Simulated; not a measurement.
# CrB4Pb: from a guess to a relaxed structure, part 3 of 3

Where does this trial cell of CrB4Pb go when cell and atoms are let free?

DFT PBE, scalar-relativistic, plane waves, PAW. The steps go on from the part before.

### 4 Full relaxation

The end of the coarse run is made exact in the group found at a tolerance of 0.06 Å and reduced to its primitive cell.

input.yaml reads:

```yaml
crystal:
  lattice:
    - [3.0080609703, 0.0, 0.0]
    - [-1.5040304852, 2.6050572165, 0.0]
    - [0.0, 0.0, 8.642918319]
  atoms:
    - { symbol: Cr, position: [0.0, 0.0, 0.0], spin: 0.58 }
    - { symbol: B, position: [0.3333333333, 0.6666666667, 0.8290206293] }
    - { symbol: B, position: [0.6666666667, 0.3333333333, 0.8290206293] }
    - { symbol: B, position: [0.3333333333, 0.6666666667, 0.1709793707] }
    - { symbol: B, position: [0.6666666667, 0.3333333333, 0.1709793707] }
    - { symbol: Pb, position: [0.0, 0.0, 0.5] }
basis:
  ecutwfc: 420
kpoints:
  mp_grid: { grid: [12, 12, 6] }
hamiltonian:
  xc: pbe
scf:
  occupations: { method: gaussian, width: 0.1 }
output:
  forces: true
  stress: true
  eigenvalues: true
  populations: true
  write_density: true
  write_potential: true
  elf: true
  volumetric_format: npy
magnetization:
  spin_polarized: true
relax:
  adjacent_minimum: "off"
  f_tol: 0.01
  max_steps: 80
  cell: { stress_tol: 0.05 }
```

Started as:

```
dft run input.yaml --threads 1 --pin off --max-ram 2560MiB --backend cpu --events-out ev --progress --plain --runs-dir out
```

Output:

```text
Warning: RAYON_NUM_THREADS=1 ignored (pool sized by the plan → 1); use --threads N
Engine: dft, x86_64-unknown-linux-gnu
Pseudopotentials: kind: paw
Pseudopotential: Cr, paw, valence charge 14, recommended cutoff 420 eV (normal), Cr.paw
Pseudopotential: B, paw, valence charge 3, recommended cutoff 420 eV (normal), B.paw
Pseudopotential: Pb, paw, valence charge 14, recommended cutoff 420 eV (normal), Pb.paw
Functional definition: PBE
  parameter kappa = 0.804
  parameter beta = 0.06672455060314922
  exchange = pbe_x(kappa = kappa, mu = beta*pi^2/3)
  correlation = pbe_c(beta = beta)
Crystal: 6 atoms, lattice volume = 67.727 Å³
Basis set: ecut = 420 eV, 1289 PW (Γ), exchange–correlation on 48×48×120 points (8 copies of the dense FFT grid, shifted against one another)
Bands: 27, of which v1, the nominal top of the filled ones, is band 20 counted from 1 (19 counted from 0)
Symmetry: 24 space group operations
Space group: P6/mmm (ITA 191), of the structure as read, at distance tolerance 4.1e-5 Å
Magnetic group: BNS 191.233 (UNI 1463), of the structure as read, at distance tolerance 4.1e-5 Å
k-points: 76 of 864
Non-local potential: Cr, projectors of the file, l = 0: 3, l = 1: 2, l = 2: 3, l = 3: 1
Non-local potential: B, projectors of the file, l = 0: 2, l = 1: 2, l = 2: 1
Non-local potential: Pb, projectors of the file, l = 0: 2, l = 1: 2, l = 2: 2, l = 3: 2
PAW form: soft (Blöchl's): semilocal exchange-correlation on the pseudo side does not see the compensation charge
PAW one-centre angular grid: Cr, 590 points (default); XC on 64 Gauss nodes
PAW one-centre angular grid: B, 110 points (default); XC on 64 Gauss nodes
PAW one-centre angular grid: Pb, 590 points (default); XC on 64 Gauss nodes
Initial density: superposition of atomic densities (chi_scale 0.1, normalization cell)
Starting moments: Σ|m| = 0.58 μB on 1 of 6 sites
Initial wavefunctions: pseudopotential atomic-orbital guess
Functional: x = pbe(κ = 0.804, μ = 0.2195149727645171), c = pbe(β = 0.06672455060314922)
SCF iter   1: F=—  HF=-15914.655932 eV  |F-HF|=—  |Δ(HF+E_count)|=         —  Δρ=9.34e-2 (↑9.34e-2 ↓8.59e-2)  dr2=3.74e1  dr2_m=1.59e-2  M=0.480 μB ∫|m|=0.499 μB  β_m=0.30  ethr=3.10e-3  ⟨swp⟩=7.3  Hψ=19735  notcnv=0
Mixer restart at iter 1: flushing history
preconditioner: auto → Kerker (q_TF=auto, 2.499 Å⁻¹)  [metal: Δε(μ)=0.029 eV  Ē_g=11.631 eV  σ=0.100 eV  W_gap=0.16  n_scr=12 (ndim 8)  ℏωp=25.5 eV  f_vac=0.000  D(μ)=3.13/eV (n_scr^D=36)]
spin=Collinear: Kerker preconditioning applied to the charge; magnetization (m = ρ↑ − ρ↓) channel mixes plain (no charge-response kernel on spin).
SCF iter   2: F=—  HF=-15909.917082 eV  |F-HF|=—  |Δ(HF+E_count)|=    4.74e0  Δρ=4.13e-2 (↑4.07e-2 ↓4.13e-2)  dr2=1.47e1  dr2_m=5.80e-3  M=0.463 μB ∫|m|=0.505 μB  β_m=0.41  ethr=3.10e-3  ⟨swp⟩=3.3  Hψ=10100  notcnv=0  defer=253
SCF iter   3: F=—  HF=-15907.293203 eV  |F-HF|=—  |Δ(HF+E_count)|=    2.62e0  Δρ=1.99e-2 (↑1.99e-2 ↓1.70e-2)  dr2=5.57e0  dr2_m=1.40e-2  M=0.566 μB ∫|m|=0.589 μB  β_m=0.68  ethr=3.10e-3  ⟨swp⟩=3.0  Hψ=7950  notcnv=0  defer=230
SCF iter   4: F=—  HF=-15906.850863 eV  |F-HF|=—  |Δ(HF+E_count)|=   4.42e-1  Δρ=8.46e-3 (↑8.46e-3 ↓5.95e-3)  dr2=7.70e-1  dr2_m=2.27e-3  M=0.597 μB ∫|m|=0.669 μB  β_m=0.84  ethr=3.10e-3  ⟨swp⟩=3.5  Hψ=7997  notcnv=0  defer=238
SCF iter   5: F=—  HF=-15906.732769 eV  |F-HF|=—  |Δ(HF+E_count)|=   1.18e-1  Δρ=4.10e-3 (↑4.02e-3 ↓4.10e-3)  dr2=8.26e-2  dr2_m=9.01e-5  M=0.574 μB ∫|m|=0.701 μB  β_m=0.91  ethr=1.92e-3  ⟨swp⟩=2.5  Hψ=5896  notcnv=0  defer=247
SCF iter   6: F=—  HF=-15906.756039 eV  |F-HF|=—  |Δ(HF+E_count)|=         —  Δρ=5.97e-3 (↑5.97e-3 ↓2.30e-3)  dr2=6.81e-2  dr2_m=2.32e-3  M=0.535 μB ∫|m|=0.671 μB  β_m=0.91  ethr=2.06e-4  ⟨swp⟩=1.8  Hψ=5075  notcnv=0  defer=246
Mixer restart at iter 6: flushing history
SCF iter   7: F=—  HF=-15906.766362 eV  |F-HF|=—  |Δ(HF+E_count)|=   1.03e-2  Δρ=6.57e-3 (↑6.57e-3 ↓2.50e-3)  dr2=3.85e-2  dr2_m=3.16e-3  M=0.584 μB ∫|m|=0.727 μB  β_m=0.56  ethr=1.70e-4  ⟨swp⟩=2.3  Hψ=8164  notcnv=0  defer=264
SCF iter   8: F=—  HF=-15906.760800 eV  |F-HF|=—  |Δ(HF+E_count)|=   5.56e-3  Δρ=5.32e-4 (↑5.32e-4 ↓4.89e-4)  dr2=2.22e-3  dr2_m=2.92e-6  M=0.555 μB ∫|m|=0.695 μB  β_m=0.81  ethr=9.63e-5  ⟨swp⟩=2.1  Hψ=8627  notcnv=0  defer=264
SCF iter   9: F=—  HF=-15906.760259 eV  |F-HF|=—  |Δ(HF+E_count)|=   5.41e-4  Δρ=7.33e-4 (↑7.33e-4 ↓1.87e-4)  dr2=5.19e-4  dr2_m=5.65e-5  M=0.558 μB ∫|m|=0.697 μB  β_m=0.90  ethr=5.56e-6  ⟨swp⟩=2.0  Hψ=5243  notcnv=0  defer=264
SCF iter  10: F=—  HF=-15906.760428 eV  |F-HF|=—  |Δ(HF+E_count)|=   1.69e-4  Δρ=2.13e-4 (↑2.13e-4 ↓1.02e-4)  dr2=9.67e-6  dr2_m=1.49e-5  M=0.561 μB ∫|m|=0.700 μB  β_m=0.95  ethr=1.30e-6  ⟨swp⟩=2.1  Hψ=5354  notcnv=0  defer=264
SCF iter  11: F=—  HF=-15906.760426 eV  |F-HF|=—  |Δ(HF+E_count)|=   1.62e-6  Δρ=8.29e-5 (↑8.29e-5 ↓2.66e-5)  dr2=3.02e-6  dr2_m=1.76e-6  M=0.562 μB ∫|m|=0.703 μB  β_m=0.98  ethr=2.42e-8  ⟨swp⟩=2.1  Hψ=6510  notcnv=0  defer=264
SCF iter  12: F=—  HF=-15906.760426 eV  |F-HF|=—  |Δ(HF+E_count)|=   1.90e-7  Δρ=2.45e-5 (↑2.45e-5 ↓6.05e-6)  dr2=8.49e-7  dr2_m=7.02e-8  M=0.563 μB ∫|m|=0.704 μB  β_m=0.99  ethr=7.55e-9  ⟨swp⟩=1.6  Hψ=4850  notcnv=0  defer=264
SCF iter  13: F=—  HF=-15906.760426 eV  |F-HF|=—  |Δ(HF+E_count)|=   4.89e-9  Δρ=2.68e-6 (↑2.68e-6 ↓8.58e-7)  dr2=4.12e-9  dr2_m=1.41e-9  M=0.563 μB ∫|m|=0.704 μB  β_m=0.99  ethr=2.12e-9  ⟨swp⟩=2.0  Hψ=4540  notcnv=0  defer=264
iter 14 did not close the SCF: its close was put off until two iterations running show no level that it waits for move by more than its bar (scf_convergence_deferred on its scf_iter line)
SCF iter  14: F=-15906.760426 eV  HF=-15906.760426 eV  |F-HF|=4.47e-9  |Δ(HF+E_count)|=  2.82e-10  Δρ=1.09e-6 (↑8.78e-7 ↓1.09e-6)  dr2=4.78e-9  dr2_m=1.15e-11  M=0.563 μB ∫|m|=0.704 μB  β_m=1.00  ethr=1.03e-11  ⟨swp⟩=13.2  Hψ=32322  notcnv=0
iter 15 did not close the SCF: its close was put off until two iterations running show no level that it waits for move by more than its bar (scf_convergence_deferred on its scf_iter line)
SCF iter  15: F=-15906.760426 eV  HF=-15906.760426 eV  |F-HF|=1.05e-9  |Δ(HF+E_count)|=  7.64e-11  Δρ=5.56e-7 (↑5.56e-7 ↓3.29e-7)  dr2=1.12e-9  dr2_m=9.43e-12  M=0.563 μB ∫|m|=0.704 μB  β_m=1.00  ethr=1.03e-11  ⟨swp⟩=5.3  Hψ=18847  notcnv=0
SCF iter  16: F=-15906.760426 eV  HF=-15906.760426 eV  |F-HF|=8.73e-11  |Δ(HF+E_count)|=  5.46e-11  Δρ=1.28e-7 (↑1.28e-7 ↓1.21e-7)  dr2=9.32e-11  dr2_m=5.29e-14  M=0.563 μB ∫|m|=0.704 μB  ethr=2.79e-12  ⟨swp⟩=4.4  Hψ=16414  notcnv=0
SCF 1 converged in 16 iterations: F = -15906.760426 eV  dr2 = 9.32e-11
relax step   1: F+E_penalty+E_count = -15906.76042575 eV  Δ(F+E_penalty+E_count) = +0.000e0 eV  max|allowed force component| = 3.795e-3 eV/Å  Δτ_max = 0.0000 Å  P = +0.069 GPa  Ω = 67.727 Å³  (16 SCF iters, dr2 threshold 1.00e-7 eV, accepted)
[... 19 lines left out ...]
relax step   2: F+E_penalty+E_count = -15906.76142541 eV  Δ(F+E_penalty+E_count) = -9.997e-4 eV  max|allowed force component| = 1.997e-2 eV/Å  Δτ_max = 0.0159 Å  P = +0.430 GPa  Ω = 67.028 Å³  energy of the carried Pulay correction = +6.417e-4 eV  (11 SCF iters, dr2 threshold 6.00e-7 eV, accepted)
[... 18 lines left out ...]
relax step   3: F+E_penalty+E_count = -15906.76222912 eV  Δ(F+E_penalty+E_count) = -8.037e-4 eV  max|allowed force component| = 5.546e-4 eV/Å  Δτ_max = 0.0093 Å  P = +0.026 GPa  Ω = 67.461 Å³  energy of the carried Pulay correction = +2.250e-4 eV  (12 SCF iters, dr2 threshold 6.00e-7 eV, accepted)
[... 11 lines left out ...]
relax step   4: F+E_penalty+E_count = -15906.76200377 eV  Δ(F+E_penalty+E_count) = +2.254e-4 eV  max|allowed force component| = 5.074e-4 eV/Å  Δτ_max = 0.0000 Å  P = +0.022 GPa  Ω = 67.461 Å³  stress off target by 4.42e-2 GPa  SCF on the basis re-selected at this cell (its energy is not comparable with the rows above)  (7 SCF iters)
basis re-selected at this cell: Δ(F+E_penalty+E_count) = +2.254e-4 eV, ΔP = -0.004 GPa vs the last step (what re-selecting the basis moved, of the pressure what is left beyond the Pulay correction that the steps carried, after the strain that the cell walked since its last selection, with what the two solves' SCF thresholds leave and, on support functions, any second-order correction that the steps lacked; it is no measure of the basis error at this ecutwfc). This SCF's stress stands 4.42e-2 GPa from its target on what of the cell is left free (relax.cell.stress_tol is 5.00e-2 GPa) and its largest allowed force component is 5.07e-4 eV/Å (relax.f_tol is 1.00e-2 eV/Å): within both
SCF converged after 7 iterations
Magnetization: 0.5865 μB (20.2932 up, 19.7068 down)
Absolute magnetization: 0.7348 μB (∫|ρ↑−ρ↓|, with the PAW one-centre terms)
Spin contamination: 0.0269 ħ² per cell (⟨S²⟩ above its minimum at these occupations)
Per-site moments (μB) at R_I (Å): [(0.5737628984966682, 0.9405175871521515), (-0.007744984061664733, 0.717362840428709), (-0.007744984061664775, 0.717362840428709), (-0.007744984061664727, 0.717362840428709), (-0.007744984061664741, 0.717362840428709), (-0.0008395534569822597, 1.2425088870844492)]
Free energy (F): -15906.762004 eV
Harris-Foulkes:  -15906.762004 eV  (|F-HF|=1.46e-11)
Internal energy: -15906.749116 eV  (E = F + TS)
E sigma→0 (E₀):  -15906.755560 eV
Entropy (-TS):   -0.012888 eV (-2.148 meV/atom)
Fermi energy:    12.542559 eV
--- Per-component energies (eV) ---
  E_band       = -192.914444
  E_kinetic    = 825.324605
  E_local      = -3161.224543  (includes V_loc(G=0)·N_el)
  E_nonlocal   = 474.856560
  E_hartree    = 1357.831394
  E_xc         = -489.543640
  E_vxc        = -464.019495  (∫ρ·V_xc dr)
  E_paw        = -11914.290911  (= ΣΔE_a)
  E_vpaw       = -583.514628  (= ΣTr[D̂ρ^β])
  E_aug_tail   = 0.000470  (compensation charges beyond the density's cutoff)
  E_ewald      = -2999.703052
  E_smearing   = -0.012888  (= −TS)
  E_closure    = 0.000000  (closes the sum)
  Σ components = -15906.762004   (vs F -15906.762004, Δ=0.00e0)
--- Forces (eV/Å), atoms counted from 1 ---
  atom   1  Cr    -0.00000000     0.00000000     0.00000000
  atom   2  B     -0.00000000    -0.00000000     0.00050742
  atom   3  B     -0.00000000     0.00000000     0.00050742
  atom   4  B     -0.00000000    -0.00000000    -0.00050742
  atom   5  B     -0.00000000     0.00000000    -0.00050742
  atom   6  Pb     0.00000000    -0.00000000     0.00000000
  max |Σ_I F_I| component: 7.40e-17 eV/Å
--- Stress (GPa, compression-positive) ---
        0.044194      -0.000000      -0.000000
       -0.000000       0.044194      -0.000000
       -0.000000      -0.000000      -0.023200
  P = ⅓ Tr σ = 0.0217 GPa (0.217 kbar)
--- Band table (eV; the first three rows and the last of 152) ---
  k-point 0 ↑: bands = ["-59.9868", "-31.4110", "-31.2504", "-31.2504", "-5.4021", "-5.1708", "-5.1708", "-4.6324", "-4.6324", "-0.9298", "0.5495", "1.0376", "6.8348", "8.0640", "9.6441", "9.6441", "11.3582", "11.3582", "11.7101", "12.7431", "12.7431", "14.5582", "14.5654", "14.5654", "19.1017", "19.1017", "19.1799"]
[... 3 lines left out ...]
--- Relaxed structure (3 steps of the walk, 3 accepted, 1 SCFs on fresh bases) ---
  F+E_penalty+E_count = -15906.76200377 eV   max|allowed force component| = 5.074e-4 eV/Å   (the final SCF, on the basis selected at the relaxed cell)
  cell:  # Å, volume = 67.4610 Å³
    - [3.0121427565683616, 2.8906723001112447e-11, 0.0]
    - [-1.5060713783092148, 2.608592146999034, 0.0]
    - [0.0, 0.0, 8.585612026445904]
  atoms:
    - { symbol: Cr, position: [-6.62760792821484e-35, -1.6634346253519704e-34, 2.0071038646325168e-19] }
    - { symbol: B, position: [0.33333333333333337, 0.6666666666666666, 0.8282548607054276] }
    - { symbol: B, position: [0.6666666666666667, 0.3333333333333333, 0.8282548607054276] }
    - { symbol: B, position: [0.33333333333333337, 0.6666666666666666, 0.17174513929457255] }
    - { symbol: B, position: [0.6666666666666667, 0.3333333333333333, 0.17174513929457255] }
    - { symbol: Pb, position: [2.634923154974788e-34, 3.7581300794862927e-34, 0.5000000000000001] }
--- Löwdin populations: 6 sites ---
  site symbol       q [e]    m [muB]
     0     Cr     13.1848     0.6287
     1      B      3.2922    -0.0114
     2      B      3.2922    -0.0114
     3      B      3.2922    -0.0114
     4      B      3.2922    -0.0114
     5     Pb     13.5071     0.0038
  spilling = 0.003483 (of n_electrons = 40.000000)
```

Run time: 3.9 min. Hardware: 1 thread of AMD EPYC (Zen 3), shared host; peak memory 0.57 GiB.

Relaxation path:

```
step  energy from step 1 (eV/cell)  largest force component (eV/Å)  pressure (GPa)  volume (Å³)
   1                        0.0000                          0.0038            0.07        67.73
   2                       -0.0010                          0.0200            0.43        67.03
   3                       -0.0018                          0.0006            0.03        67.46
   4                       -0.0016                          0.0005            0.02        67.46
```

Step 1 is the start. Step 4 repeats the geometry before it on a plane-wave basis chosen anew for that cell, so its energy need not be comparable with the rows above.

|  | before | after | change |
| --- | --- | --- | --- |
| a (Å) | 3.008 | 3.012 | +0.1 % |
| b (Å) | 3.008 | 3.012 | +0.1 % |
| c (Å) | 8.643 | 8.586 | -0.7 % |
| volume (Å³/atom) | 11.29 | 11.24 | -0.4 % |
| shortest distance (Å) | 1.737 | 1.739 | +0.1 % |
| space group (0.01 Å) | P6/mmm | P6/mmm | same |

The run keeps the 24 symmetry operations of the start, so it could not have lowered the symmetry.

Site by site:

```tsv
atom	moment in the atom's sphere (μB)	Löwdin electrons
Cr1	0.57	13.18
B2	-0.01	3.29
B3	-0.01	3.29
B4	-0.01	3.29
B5	-0.01	3.29
Pb6	0.00	13.51
```

Density in a lattice plane of the grid's cell (edges 3.01 and 8.59 Å, at 0.000 of the third edge), which holds Cr and Pb.

Ten even steps from '0' (0.07 e/Å³) to '9' (22.69 e/Å³):
```
41000001
00000000
00000000
00000000
00000000
00000000
00000000
00000000
21000001
42000002
21000001
00000000
00000000
00000000
00000000
00000000
00000000
00000000
41000001
94000004
```
Columns run along the first of these edges and rows up along the second, over one cell in 8 and 20 even steps from the bottom left corner. Atoms in the plane (fractional): Cr at (1.00, 0.00), Pb at (0.00, 0.50).

ELF in the same plane.

Ten even steps from '0' (0.00) to '9' (0.94):
```
86124216
21267621
11589851
01589851
00378730
00134310
22111112
44321234
02432342
00333330
02432342
44321234
22111112
00134310
00378730
01589851
11589851
21267621
86124216
99312139
```
Columns run along the first of these edges and rows up along the second, over one cell in 8 and 20 even steps from the bottom left corner. Atoms in the plane (fractional): Cr at (1.00, 0.00), Pb at (0.00, 0.50).

Both are smooth fields of the valence electrons: close to the nuclei they are not physical.

Spin density (up less down) in a lattice plane of the grid's cell (edges 3.01 and 8.59 Å, at 0.000 of the third edge), which holds Cr and Pb.

Ten even steps from '0' (-0.01 e/Å³) to '9' (1.04 e/Å³):
```
61000001
10000000
00000000
00000000
00000000
00000000
00000000
00000000
00000000
00000000
00000000
00000000
00000000
00000000
00000000
00000000
00000000
10000000
61000001
94100014
```
Columns run along the first of these edges and rows up along the second, over one cell in 8 and 20 even steps from the bottom left corner. Atoms in the plane (fractional): Cr at (1.00, 0.00), Pb at (0.00, 0.50).

Maxima of ELF outside the ion cores: 0.90 on the B–B line, 0.9 Å from B.

### 5 Changing settings: occupations.method fermi_dirac, occupations.width 0.01

input.yaml reads:

```yaml
crystal:
  lattice:
    - [3.0121427566, 0.0, 0.0]
    - [-1.5060713783, 2.608592147, 0.0]
    - [0.0, 0.0, 8.5856120264]
  atoms:
    - { symbol: Cr, position: [0.0, 0.0, 0.0], spin: 0.58 }
    - { symbol: B, position: [0.3333333333, 0.6666666667, 0.8282548607] }
    - { symbol: B, position: [0.6666666667, 0.3333333333, 0.8282548607] }
    - { symbol: B, position: [0.3333333333, 0.6666666667, 0.1717451393] }
    - { symbol: B, position: [0.6666666667, 0.3333333333, 0.1717451393] }
    - { symbol: Pb, position: [0.0, 0.0, 0.5] }
basis:
  ecutwfc: 420
kpoints:
  mp_grid: { grid: [12, 12, 6] }
hamiltonian:
  xc: pbe
scf:
  occupations: { method: fermi_dirac, width: 0.01 }
output:
  forces: true
  eigenvalues: true
  stress: true
magnetization:
  spin_polarized: true
```

Started as:

```
dft run input.yaml --threads 1 --pin off --max-ram 2560MiB --backend cpu --events-out ev --progress --plain --runs-dir out
```

Output, cut to the lines that bear on the results:

```text
Warning: RAYON_NUM_THREADS=1 ignored (pool sized by the plan → 1); use --threads N
[...]
Pseudopotentials: kind: paw
Pseudopotential: Cr, paw, valence charge 14, recommended cutoff 420 eV (normal), Cr.paw
Pseudopotential: B, paw, valence charge 3, recommended cutoff 420 eV (normal), B.paw
Pseudopotential: Pb, paw, valence charge 14, recommended cutoff 420 eV (normal), Pb.paw
Functional definition: PBE
[...]
Crystal: 6 atoms, lattice volume = 67.461 Å³
[...]
  atom   3  B     -0.00000000    -0.00000000     0.00346148
  atom   4  B     -0.00000000    -0.00000000    -0.00346148
  atom   5  B     -0.00000000    -0.00000000    -0.00346148
  atom   6  Pb     0.00000000    -0.00000000     0.00000000
[...]
--- Stress (GPa, compression-positive) ---
       -0.004871       0.000000       0.000000
        0.000000      -0.004871       0.000000
        0.000000       0.000000       0.065168
  P = ⅓ Tr σ = 0.0185 GPa (0.185 kbar)
--- Band table (eV; the first three rows and the last of 152) ---
[... band rows left out ...]
[...]
```

Wall time 73 s (1 thread of AMD EPYC (Zen 3), shared host); peak memory 0.55 GiB.

```tsv
run	ending	energy change	pressure (GPa)	gap (eV)	abs. moment (μB)	force (eV/Å)	cycles	time
step 4	converged	0	0.0	0.00	0.73	0.00	-	3.9 min
variant	converged	0.0 meV/atom (σ→0)	0.0	0.00	0.71	0.00	16	73 s
```

Changing the smearing hardly moves the energy: 0.0 meV/atom.

### 6 Results

This closing draws on all 3 parts. Changes of volume or cell count from the first structure of part 1.

| quantity | value |
| --- | --- |
| symmetry at the end (tolerance 0.05 Å) | space group P6/mmm (No. 191) |
| conventional cell | a = 3.012 Å, b = 3.012 Å, c = 8.586 Å, α = 90.00°, β = 90.00°, γ = 120.00° |
| volume | 11.24 Å³/atom |
| energy over the elements | +0.18 eV/atom |
| gap on the mesh | none (metal) |
| total moment | 0.59 μB/cell |

The space group P6/mmm (No. 191) is kept, and the volume per atom grows by 30.9 % from the first guess. The formation energy is positive, so the separate elements lie lower. No finished test with a distortion of lower symmetry is shown, so the end may be a saddle point. The runs treat Pb without spin-orbit coupling. Other magnetic orders were not searched.
